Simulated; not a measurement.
**TaTi2Si3: what a guessed cell relaxes into**

The task: take a trial cell of TaTi2Si3 to zero force and stress.

Computed with an electronic-structure code (DFT PBE, scalar-relativistic, plane waves, PAW, unless a step's input says otherwise).

## 1. The system as given

It takes space group P4/mmm (No. 123, tetragonal). The conventional cell has a = 3.113 Å, b = 3.113 Å, c = 10.847 Å, α = 90.00°, β = 90.00°, γ = 90.00°. Ti (site symmetry 4/mmm) has 4 Ta at 2.20 Å as nearest neighbours. Around Ti (site symmetry 4/mmm) lie 6 Si at 2.20 to 2.37 Å. Ta (site symmetry 4/mmm) has 4 Ti at 2.20 Å as nearest neighbours. Si (site symmetry 4mm) has 1 Ti at 2.37 Å as nearest neighbours. Si (site symmetry 4/mmm) is surrounded by 4 Ti at 2.20 Å.

Coordinates:

```
CELL_PARAMETERS angstrom
3.11333 0.00000 0.00000
0.00000 3.11333 0.00000
0.00000 0.00000 10.84684
ATOMIC_POSITIONS crystal
Ti 0.00000 0.00000 0.50000
Ti 0.00000 0.00000 0.00000
Ta 0.50000 0.50000 0.50000
Si 0.00000 0.00000 0.78154
Si 0.00000 0.00000 0.21846
Si 0.50000 0.50000 0.00000
```

The cell is invented: random cell by space group and Wyckoff sites (P4/mmm, No. 123). Lengths come from tabulated atomic sizes and are only a guess.

## 2. A first look at the guess

input.yaml reads:

```yaml
crystal:
  lattice:
    - [3.11333409, 0.0, 0.0]
    - [0.0, 3.11333409, 0.0]
    - [0.0, 0.0, 10.8468446]
  atoms:
    - { symbol: Ti, position: [0.0, 0.0, 0.5] }
    - { symbol: Ti, position: [0.0, 0.0, 0.0] }
    - { symbol: Ta, position: [0.5, 0.5, 0.5] }
    - { symbol: Si, position: [0.0, 0.0, 0.7815379] }
    - { symbol: Si, position: [0.0, 0.0, 0.2184621] }
    - { symbol: Si, position: [0.5, 0.5, 0.0] }
basis:
  ecutwfc: 420
kpoints:
  mp_grid: { grid: [6, 6, 2] }
hamiltonian:
  xc: pbe
scf:
  occupations: { method: gaussian, width: 0.1 }
  lower_state_search: "off"
output:
  forces: true
  stress: true
  eigenvalues: true
```

Run with:

```console
$ dft run input.yaml --threads 1 --pin off --max-ram 2560MiB --backend cpu --events-out ev --progress --plain --runs-dir out
```

The log of the run (excerpt; [...] marks lines left out):

```text
[...]
SCF converged after 9 iterations
Free energy (F): -16828.589341 eV
[...]
E sigma→0 (E₀):  -16828.577539 eV
Entropy (-TS):   -0.023604 eV (-3.934 meV/atom)
Fermi energy:    11.303546 eV
[...]
--- Forces (eV/Å), atoms counted from 1 ---
  atom   1  Ti    -0.00000000     0.00000000     0.00000000
  atom   2  Ti    -0.00000000     0.00000000     0.00000000
  atom   3  Ta     0.00000000    -0.00000000     0.00000000
  atom   4  Si     0.00000000     0.00000000    -2.55492326
  atom   5  Si     0.00000000     0.00000000     2.55492326
  atom   6  Si     0.00000000     0.00000000     0.00000000
[...]
--- Stress (GPa, compression-positive) ---
       52.131462       0.000000       0.000000
        0.000000      52.131462       0.000000
        0.000000       0.000000      -6.462792
  P = ⅓ Tr σ = 32.6000 GPa (326.000 kbar)
--- Band table (eV; the first three rows and the last of 20) ---
[...]
```

Run time: 4.5 s. Hardware: 1 thread of Arm Neoverse V1, shared host; peak memory 0.38 GiB.

Read-out: pressure 32.6 GPa, largest force 2.55 eV/Å, gap on this mesh none (metal). A cheap, loose relaxation comes first.

## 3. A loose first relaxation

Edit input.yaml of step 2 so:

```diff
@@ -25 +25,6 @@
   eigenvalues: true
+relax:
+  adjacent_minimum: "off"
+  f_tol: 0.04
+  max_steps: 70
+  cell: { stress_tol: 0.4 }
```

Run with:

```console
$ dft run input.yaml --threads 1 --pin off --max-ram 2560MiB --backend cpu --events-out ev --progress --plain --runs-dir out
```

The log of the run:

```text
Warning: RAYON_NUM_THREADS=1 ignored (pool sized by the plan → 1); use --threads N
Engine: dft, aarch64-unknown-linux-gnu
Pseudopotentials: kind: paw
Pseudopotential: Ti, paw, valence charge 12, recommended cutoff 420 eV (normal), Ti.paw
Pseudopotential: Ta, paw, valence charge 13, recommended cutoff 420 eV (normal), Ta.paw
Pseudopotential: Si, paw, valence charge 4, recommended cutoff 420 eV (normal), Si.paw
Functional definition: PBE
  parameter kappa = 0.804
  parameter beta = 0.06672455060314922
  exchange = pbe_x(kappa = kappa, mu = beta*pi^2/3)
  correlation = pbe_c(beta = beta)
Crystal: 6 atoms, lattice volume = 105.137 Å³
Basis set: ecut = 420 eV, 2101 PW (Γ), exchange–correlation on 48×48×150 points (8 copies of the dense FFT grid, shifted against one another)
Bands: 31, of which v1, the nominal top of the filled ones, is band 25 counted from 1 (24 counted from 0)
Symmetry: 16 space group operations
Space group: P4/mmm (ITA 123), of the structure as read, at distance tolerance 4.7e-5 Å
k-points: 20 of 72
Non-local potential: Ti, projectors of the file, l = 0: 3, l = 1: 2, l = 2: 3, l = 3: 1
Non-local potential: Ta, projectors of the file, l = 0: 3, l = 1: 2, l = 2: 2, l = 3: 1
Non-local potential: Si, projectors of the file, l = 0: 2, l = 1: 2, l = 2: 2
PAW form: soft (Blöchl's): semilocal exchange-correlation on the pseudo side does not see the compensation charge
PAW one-centre angular grid: Ti, 590 points (default); XC on 64 Gauss nodes
PAW one-centre angular grid: Ta, 590 points (default); XC on 64 Gauss nodes
PAW one-centre angular grid: Si, 110 points (default); XC on 64 Gauss nodes
Initial density: superposition of atomic densities (neutral atoms: chi_scale 0, normalization atom), corrected by the library's trained network
Initial wavefunctions: pseudopotential atomic-orbital guess
Functional: x = pbe(κ = 0.804, μ = 0.2195149727645171), c = pbe(β = 0.06672455060314922)
SCF iter   1: F=—  HF=-16828.667777 eV  |F-HF|=—  |Δ(HF+E_count)|=         —  Δρ=1.54e-2  dr2=1.24e0  ethr=1.77e-3  ⟨swp⟩=5.6  Hψ=2554  notcnv=0
preconditioner: auto → Kerker (q_TF=auto, 2.402 Å⁻¹)  [metal: Δε(μ)=0.009 eV  Ē_g=4.945 eV  σ=0.100 eV  W_gap=0.05  n_scr=28 (ndim 8)  ℏωp=18.1 eV  f_vac=0.000  D(μ)=4.59/eV (n_scr^D=36)]
SCF iter   2: F=—  HF=-16828.605786 eV  |F-HF|=—  |Δ(HF+E_count)|=   6.20e-2  Δρ=6.70e-3  dr2=2.48e-1  ethr=1.77e-3  ⟨swp⟩=1.8  Hψ=806  notcnv=0  defer=8
SCF iter   3: F=—  HF=-16828.590889 eV  |F-HF|=—  |Δ(HF+E_count)|=   1.49e-2  Δρ=2.94e-3  dr2=3.11e-2  ethr=5.06e-4  ⟨swp⟩=1.5  Hψ=610  notcnv=0  defer=11
SCF iter   4: F=—  HF=-16828.589659 eV  |F-HF|=—  |Δ(HF+E_count)|=   1.23e-3  Δρ=1.04e-3  dr2=6.11e-3  ethr=6.34e-5  ⟨swp⟩=1.0  Hψ=649  notcnv=0  defer=13
SCF iter   5: F=—  HF=-16828.589431 eV  |F-HF|=—  |Δ(HF+E_count)|=   2.29e-4  Δρ=5.04e-4  dr2=2.67e-3  ethr=1.25e-5  ⟨swp⟩=1.1  Hψ=607  notcnv=0  defer=13
SCF iter   6: F=—  HF=-16828.589347 eV  |F-HF|=—  |Δ(HF+E_count)|=   8.41e-5  Δρ=2.39e-4  dr2=3.93e-4  ethr=5.44e-6  ⟨swp⟩=1.1  Hψ=597  notcnv=0  defer=13
SCF iter   7: F=—  HF=-16828.589331 eV  |F-HF|=—  |Δ(HF+E_count)|=   1.53e-5  Δρ=3.08e-5  dr2=5.95e-6  ethr=8.02e-7  ⟨swp⟩=1.2  Hψ=619  notcnv=0  defer=14
SCF iter   8: F=—  HF=-16828.589341 eV  |F-HF|=—  |Δ(HF+E_count)|=   9.77e-6  Δρ=1.18e-5  dr2=8.01e-7  ethr=1.21e-8  ⟨swp⟩=2.0  Hψ=776  notcnv=0  defer=19
SCF iter   9: F=-16828.589341 eV  HF=-16828.589341 eV  |F-HF|=3.78e-8  |Δ(HF+E_count)|=   7.96e-9  Δρ=3.12e-6  dr2=4.89e-8  ethr=2.04e-10  ⟨swp⟩=8.3  Hψ=2439  notcnv=0
SCF 1 converged in 9 iterations: F = -16828.589341 eV  dr2 = 4.89e-8
relax step   1: F+E_penalty+E_count = -16828.58934103 eV  Δ(F+E_penalty+E_count) = +0.000e0 eV  max|allowed force component| = 2.555e0 eV/Å  Δτ_max = 0.0000 Å  P = +32.600 GPa  Ω = 105.137 Å³  (9 SCF iters, dr2 threshold 1.00e-7 eV, accepted)
Crystal: 6 atoms, lattice volume = 113.196 Å³
Basis set: ecut = 420 eV, 2267 PW (Γ), exchange–correlation on 48×48×150 points (8 copies of the dense FFT grid, shifted against one another)
Initial density: handed on by an earlier stage of this run
Initial wavefunctions: those handed on with the density
SCF iter   1: F=—  HF=-16832.108309 eV  |F-HF|=—  |Δ(HF+E_count)|=         —  Δρ=2.47e-2  dr2=3.60e0  ethr=3.10e-3  ⟨swp⟩=8.2  Hψ=3017  notcnv=0
preconditioner: auto → Kerker (q_TF=auto, 2.373 Å⁻¹)  [metal: Δε(μ)=0.036 eV  Ē_g=4.766 eV  σ=0.100 eV  W_gap=0.20  n_scr=28 (ndim 8)  ℏωp=17.5 eV  f_vac=0.000  D(μ)=6.51/eV (n_scr^D=66)]
SCF iter   2: F=—  HF=-16831.875685 eV  |F-HF|=—  |Δ(HF+E_count)|=   2.33e-1  Δρ=1.24e-2  dr2=1.20e0  ethr=3.10e-3  ⟨swp⟩=2.1  Hψ=866  notcnv=0  defer=19
SCF iter   3: F=—  HF=-16831.776494 eV  |F-HF|=—  |Δ(HF+E_count)|=   9.92e-2  Δρ=2.97e-3  dr2=8.34e-3  ethr=2.45e-3  ⟨swp⟩=1.8  Hψ=648  notcnv=0  defer=20
SCF iter   4: F=—  HF=-16831.776151 eV  |F-HF|=—  |Δ(HF+E_count)|=   3.44e-4  Δρ=1.19e-3  dr2=1.53e-3  ethr=1.70e-5  ⟨swp⟩=2.2  Hψ=977  notcnv=0  defer=23
SCF iter   5: F=—  HF=-16831.776159 eV  |F-HF|=—  |Δ(HF+E_count)|=   8.17e-6  Δρ=4.10e-4  dr2=3.02e-4  ethr=3.12e-6  ⟨swp⟩=2.0  Hψ=770  notcnv=0  defer=23
SCF iter   6: F=—  HF=-16831.776092 eV  |F-HF|=—  |Δ(HF+E_count)|=   6.71e-5  Δρ=8.85e-5  dr2=1.48e-5  ethr=6.16e-7  ⟨swp⟩=2.0  Hψ=753  notcnv=0  defer=23
SCF iter   7: F=—  HF=-16831.776092 eV  |F-HF|=—  |Δ(HF+E_count)|=   2.66e-7  Δρ=3.18e-5  dr2=1.95e-6  ethr=3.03e-8  ⟨swp⟩=2.0  Hψ=846  notcnv=0  defer=23
SCF iter   8: F=-16831.776092 eV  HF=-16831.776092 eV  |F-HF|=1.79e-7  |Δ(HF+E_count)|=   1.11e-7  Δρ=8.60e-6  dr2=2.53e-7  ethr=1.22e-9  ⟨swp⟩=9.9  Hψ=2947  notcnv=0
SCF 2 converged in 8 iterations: F = -16831.776092 eV  dr2 = 2.53e-7
relax step   2: F+E_penalty+E_count = -16831.77609161 eV  Δ(F+E_penalty+E_count) = -3.187e0 eV  max|allowed force component| = 2.029e0 eV/Å  Δτ_max = 0.1191 Å  P = +15.354 GPa  Ω = 113.196 Å³  energy of the carried Pulay correction = -2.072e-3 eV  (8 SCF iters, dr2 threshold 6.00e-7 eV, accepted)
Crystal: 6 atoms, lattice volume = 115.904 Å³
Basis set: ecut = 420 eV, 2261 PW (Γ), exchange–correlation on 48×48×150 points (8 copies of the dense FFT grid, shifted against one another)
iter 1 solved again at ethr=1.67e-3 eV; its pass at ethr=3.10e-3 eV (dr2=8.18e-1 eV) is discarded
SCF iter   1: F=—  HF=-16833.960263 eV  |F-HF|=—  |Δ(HF+E_count)|=         —  Δρ=1.70e-2  dr2=8.18e-1  ethr=1.67e-3  ⟨swp⟩=1.0  Hψ=3941  notcnv=0
preconditioner: auto → Kerker (q_TF=auto, 2.364 Å⁻¹)  [metal: Δε(μ)=0.056 eV  Ē_g=4.731 eV  σ=0.100 eV  W_gap=0.30  n_scr=26 (ndim 8)  ℏωp=17.2 eV  f_vac=0.000  D(μ)=5.34/eV (n_scr^D=48)]
SCF iter   2: F=—  HF=-16833.859110 eV  |F-HF|=—  |Δ(HF+E_count)|=   1.01e-1  Δρ=8.75e-3  dr2=2.16e-1  ethr=1.67e-3  ⟨swp⟩=2.3  Hψ=744  notcnv=0
SCF iter   3: F=—  HF=-16833.821419 eV  |F-HF|=—  |Δ(HF+E_count)|=   3.77e-2  Δρ=2.35e-3  dr2=2.46e-2  ethr=4.42e-4  ⟨swp⟩=2.1  Hψ=791  notcnv=0
SCF iter   4: F=—  HF=-16833.820311 eV  |F-HF|=—  |Δ(HF+E_count)|=   1.11e-3  Δρ=6.58e-4  dr2=1.19e-3  ethr=5.02e-5  ⟨swp⟩=1.1  Hψ=782  notcnv=0  defer=1
SCF iter   5: F=—  HF=-16833.820283 eV  |F-HF|=—  |Δ(HF+E_count)|=   2.79e-5  Δρ=1.45e-4  dr2=5.15e-5  ethr=2.42e-6  ⟨swp⟩=1.9  Hψ=737  notcnv=0  defer=1
SCF iter   6: F=—  HF=-16833.820280 eV  |F-HF|=—  |Δ(HF+E_count)|=   3.13e-6  Δρ=6.45e-5  dr2=7.00e-6  ethr=1.05e-7  ⟨swp⟩=2.1  Hψ=881  notcnv=0  defer=1
SCF iter   7: F=-16833.820280 eV  HF=-16833.820280 eV  |F-HF|=1.91e-7  |Δ(HF+E_count)|=   1.44e-7  Δρ=1.38e-5  dr2=3.59e-7  ethr=1.22e-9  ⟨swp⟩=8.0  Hψ=3360  notcnv=0
SCF 3 converged in 7 iterations: F = -16833.820280 eV  dr2 = 3.59e-7
relax step   3: F+E_penalty+E_count = -16833.82028003 eV  Δ(F+E_penalty+E_count) = -2.044e0 eV  max|allowed force component| = 1.125e0 eV/Å  Δτ_max = 0.1864 Å  P = +7.929 GPa  Ω = 115.904 Å³  energy of the carried Pulay correction = -2.734e-3 eV  (7 SCF iters, dr2 threshold 6.00e-7 eV, accepted)
[... 13 lines left out ...]
relax step   4: F+E_penalty+E_count = -16834.27680986 eV  Δ(F+E_penalty+E_count) = -4.565e-1 eV  max|allowed force component| = 1.065e0 eV/Å  Δτ_max = 0.1560 Å  P = +6.165 GPa  Ω = 117.623 Å³  energy of the carried Pulay correction = -3.146e-3 eV  (7 SCF iters, dr2 threshold 6.00e-7 eV, accepted)
[... 12 lines left out ...]
relax step   5: F+E_penalty+E_count = -16834.45145160 eV  Δ(F+E_penalty+E_count) = -1.746e-1 eV  max|allowed force component| = 1.654e-1 eV/Å  Δτ_max = 0.0691 Å  P = -2.258 GPa  Ω = 128.269 Å³  energy of the carried Pulay correction = -5.565e-3 eV  (8 SCF iters, dr2 threshold 6.00e-7 eV, accepted)
[... 12 lines left out ...]
relax step   6: F+E_penalty+E_count = -16834.48035322 eV  Δ(F+E_penalty+E_count) = -2.890e-2 eV  max|allowed force component| = 2.153e-2 eV/Å  Δτ_max = 0.0135 Å  P = +0.185 GPa  Ω = 124.661 Å³  energy of the carried Pulay correction = -4.770e-3 eV  (7 SCF iters, dr2 threshold 6.00e-7 eV, accepted)
[... 11 lines left out ...]
relax step   7: F+E_penalty+E_count = -16834.51834244 eV  Δ(F+E_penalty+E_count) = -3.799e-2 eV  max|allowed force component| = 2.082e-2 eV/Å  Δτ_max = 0.0000 Å  P = +0.662 GPa  Ω = 124.661 Å³  stress off target by 8.78e-1 GPa  SCF on the basis re-selected at this cell (its energy is not comparable with the rows above)  (6 SCF iters)
[... 13 lines left out ...]
relax step   8: F+E_penalty+E_count = -16834.52080095 eV  Δ(F+E_penalty+E_count) = -2.459e-3 eV  max|allowed force component| = 1.329e-3 eV/Å  Δτ_max = 0.0013 Å  P = +0.060 GPa  Ω = 125.586 Å³  energy of the carried Pulay correction = -1.372e-4 eV  (6 SCF iters, dr2 threshold 6.00e-7 eV, accepted)
iter 1 solved again at ethr=2.90e-7 eV; its pass at ethr=3.10e-3 eV (dr2=1.42e-4 eV) is discarded
SCF iter   1: F=—  HF=-16834.520656 eV  |F-HF|=—  |Δ(HF+E_count)|=         —  Δρ=5.27e-5  dr2=1.39e-7  ethr=2.90e-7  ⟨swp⟩=3.0  Hψ=4184  notcnv=0
eigensolver tolerance schedule: the retry pair's looser diagonalisation over-reported the residual by 1020.00 of it (diagonalisation noise at 0.11 of the residual, at the tolerance the schedule requests for it); recorded, not acted on — ethr = c·dr2/N_el stays at c = 1.0e-1
preconditioner: auto → Kerker (q_TF=auto, 2.332 Å⁻¹)  [metal: Δε(μ)=0.055 eV  Ē_g=4.428 eV  σ=0.100 eV  W_gap=0.30  n_scr=26 (ndim 8)  ℏωp=16.6 eV  f_vac=0.000  D(μ)=4.92/eV (n_scr^D=48)]
SCF iter   2: F=—  HF=-16834.520912 eV  |F-HF|=—  |Δ(HF+E_count)|=   2.56e-4  Δρ=2.68e-5  dr2=4.69e-8  ethr=2.84e-10  ⟨swp⟩=3.0  Hψ=1216  notcnv=0
SCF iter   3: F=—  HF=-16834.520919 eV  |F-HF|=—  |Δ(HF+E_count)|=   7.12e-6  Δρ=2.09e-6  dr2=5.64e-9  ethr=9.57e-11  ⟨swp⟩=1.9  Hψ=692  notcnv=0
iter 4 did not close the SCF: its close was put off for the readings that it lacked (scf_convergence_deferred on its scf_iter line)
SCF iter   4: F=-16834.520919 eV  HF=-16834.520919 eV  |F-HF|=2.79e-9  |Δ(HF+E_count)|=   1.97e-8  Δρ=8.90e-7  dr2=1.54e-9  ethr=1.15e-11  ⟨swp⟩=1.9  Hψ=694  notcnv=0
iter 5 did not close the SCF: its close was put off for the readings that it lacked (scf_convergence_deferred on its scf_iter line)
SCF iter   5: F=-16834.520919 eV  HF=-16834.520919 eV  |F-HF|=1.09e-11  |Δ(HF+E_count)|=   3.11e-9  Δρ=1.67e-7  dr2=4.16e-11  ethr=3.13e-12  ⟨swp⟩=2.0  Hψ=859  notcnv=0
SCF iter   6: F=-16834.520919 eV  HF=-16834.520919 eV  |F-HF|=1.09e-11  |Δ(HF+E_count)|=  2.91e-11  Δρ=6.14e-8  dr2=5.98e-12  ethr=1.00e-12  ⟨swp⟩=2.2  Hψ=1645  notcnv=0
SCF 9 converged in 6 iterations: F = -16834.520919 eV  dr2 = 5.98e-12
relax step   9: F+E_penalty+E_count = -16834.52091885 eV  Δ(F+E_penalty+E_count) = -1.179e-4 eV  max|allowed force component| = 1.262e-3 eV/Å  Δτ_max = 0.0000 Å  P = +0.058 GPa  Ω = 125.586 Å³  stress off target by 8.57e-2 GPa  SCF on the basis re-selected at this cell (its energy is not comparable with the rows above)  (6 SCF iters)
basis re-selected at this cell: Δ(F+E_penalty+E_count) = -1.179e-4 eV, ΔP = -0.002 GPa vs the last step (what re-selecting the basis moved, of the pressure what is left beyond the Pulay correction that the steps carried, after the strain that the cell walked since its last selection, with what the two solves' SCF thresholds leave and, on support functions, any second-order correction that the steps lacked; it is no measure of the basis error at this ecutwfc). This SCF's stress stands 8.57e-2 GPa from its target on what of the cell is left free (relax.cell.stress_tol is 4.00e-1 GPa) and its largest allowed force component is 1.26e-3 eV/Å (relax.f_tol is 4.00e-2 eV/Å): within both
SCF converged after 6 iterations
Free energy (F): -16834.520919 eV
Harris-Foulkes:  -16834.520919 eV  (|F-HF|=1.09e-11)
Internal energy: -16834.496297 eV  (E = F + TS)
E sigma→0 (E₀):  -16834.508608 eV
Entropy (-TS):   -0.024622 eV (-4.104 meV/atom)
Fermi energy:    8.829421 eV
--- Per-component energies (eV) ---
  E_band       = -597.668938
  E_kinetic    = 1027.619471
  E_local      = -4354.832189  (includes V_loc(G=0)·N_el)
  E_nonlocal   = 111.878959
  E_hartree    = 1832.115220
  E_xc         = -575.537816
  E_vxc        = -583.412942  (∫ρ·V_xc dr)
  E_paw        = -12030.087750  (= ΣΔE_a)
  E_vpaw       = -463.153225  (= ΣTr[D̂ρ^β])
  E_aug_tail   = 0.000404  (compensation charges beyond the density's cutoff)
  E_ewald      = -2845.652595
  E_smearing   = -0.024622  (= −TS)
  E_closure    = 0.000000  (closes the sum)
  Σ components = -16834.520919   (vs F -16834.520919, Δ=0.00e0)
--- Forces (eV/Å), atoms counted from 1 ---
  atom   1  Ti     0.00000000     0.00000000     0.00000000
  atom   2  Ti     0.00000000     0.00000000     0.00000000
  atom   3  Ta    -0.00000000    -0.00000000     0.00000000
  atom   4  Si     0.00000000     0.00000000     0.00126233
  atom   5  Si     0.00000000     0.00000000    -0.00126233
  atom   6  Si     0.00000000     0.00000000     0.00000000
  max |Σ_I F_I| component: 9.17e-30 eV/Å
--- Stress (GPa, compression-positive) ---
        0.085741       0.000000       0.000000
        0.000000       0.085741       0.000000
        0.000000       0.000000       0.002879
  P = ⅓ Tr σ = 0.0581 GPa (0.581 kbar)
--- Band table (eV; the first three rows and the last of 20) ---
  k-point 0: bands = ["-59.0906", "-47.5964", "-46.7693", "-25.8194", "-25.6986", "-25.6986", "-23.9592", "-23.8423", "-23.8423", "-23.0732", "-22.9823", "-22.9823", "-0.4317", "1.0576", "1.3308", "4.5410", "5.2761", "6.6060", "6.8388", "6.8447", "8.1339", "8.1339", "8.2693", "9.8514", "9.8514", "9.9136", "10.2353", "10.2353", "10.3823", "11.3508", "11.5937"]
  k-point 1: bands = ["-59.0906", "-47.5964", "-46.7693", "-25.8194", "-25.6986", "-25.6986", "-23.9592", "-23.8423", "-23.8423", "-23.0733", "-22.9823", "-22.9823", "-0.2858", "0.4245", "2.0161", "4.2207", "5.2762", "6.5764", "6.8388", "7.0088", "8.1531", "8.1531", "8.2681", "9.6282", "9.6282", "9.9136", "10.1997", "10.5177", "10.5177", "11.0669", "12.0397"]
  k-point 2: bands = ["-59.0896", "-47.5955", "-46.7704", "-25.8142", "-25.6739", "-25.6575", "-23.9580", "-23.8570", "-23.8410", "-23.0769", "-23.0526", "-23.0406", "-0.1254", "1.2774", "1.6105", "4.8654", "5.6828", "6.6143", "6.9786", "7.2185", "7.6283", "7.7387", "8.3635", "8.8565", "9.0761", "9.1474", "9.9321", "10.4117", "11.0809", "11.4465", "11.4953"]
  k-point 19: bands = ["-59.0836", "-47.5898", "-46.7680", "-25.8829", "-25.8829", "-25.7899", "-23.9498", "-23.8909", "-23.8909", "-23.0805", "-22.9031", "-22.9031", "2.4571", "3.0242", "3.2234", "5.6147", "5.6147", "6.9372", "6.9372", "6.9859", "6.9859", "7.2178", "7.3878", "8.2345", "8.4049", "8.7924", "9.4963", "9.4963", "10.2880", "10.7077", "10.7077"]
--- Relaxed structure (7 steps of the walk, 7 accepted, 2 SCFs on fresh bases) ---
  F+E_penalty+E_count = -16834.52091885 eV   max|allowed force component| = 1.262e-3 eV/Å   (the final SCF, on the basis selected at the relaxed cell)
  cell:  # Å, volume = 125.5855 Å³
    - [3.5683833604972444, 1.0163374035851049e-33, 0.0]
    - [2.0326748071702098e-33, 3.5683833604972444, 0.0]
    - [0.0, 0.0, 9.862717009599635]
  atoms:
    - { symbol: Ti, position: [-3.7720018765717724e-34, -3.549639680183054e-35, 0.5] }
    - { symbol: Ti, position: [-4.119968256793375e-34, 5.342834481035705e-35, 8.529539123795477e-19] }
    - { symbol: Ta, position: [0.5, 0.5, 0.5] }
    - { symbol: Si, position: [6.027993976813486e-35, -1.2434562487664362e-35, 0.744229759208042] }
    - { symbol: Si, position: [4.1884842063711543e-35, -2.0136943299861305e-37, 0.255770240791958] }
    - { symbol: Si, position: [0.5, 0.5, 8.529539123795477e-19] }
```

Wall time 47 s (1 thread of Arm Neoverse V1, shared host); peak memory 0.41 GiB.

Step by step:

```csv
step,energy from step 1 (eV/cell),largest force component (eV/Å),pressure (GPa),volume (Å³)
1,0.0000,2.5549,32.60,105.14
2,-3.1868,2.0294,15.35,113.20
3,-5.2309,1.1251,7.93,115.90
4,-5.6875,1.0650,6.16,117.62
5,-5.8621,0.1654,-2.26,128.27
6,-5.8910,0.0215,0.18,124.66
7,-5.9290,0.0208,0.66,124.66
8,-5.9315,0.0013,0.06,125.59
9,-5.9316,0.0013,0.06,125.59
```

Step 1 is the start. Steps 7, 9 each repeat the geometry before them on a plane-wave basis chosen anew, so the energy can jump there without any move.

|  | before | after | change |
| --- | --- | --- | --- |
| a (Å) | 3.113 | 3.568 | +14.6 % |
| b (Å) | 3.113 | 3.568 | +14.6 % |
| c (Å) | 10.847 | 9.863 | -9.1 % |
| volume (Å³/atom) | 17.52 | 20.93 | +19.4 % |
| shortest distance (Å) | 2.201 | 2.409 | +9.4 % |
| space group (0.01 Å) | P4/mmm | P4/mmm | same |

The run keeps the 16 symmetry operations of the start, so it could not have lowered the symmetry.

[end of part 1 of 2]
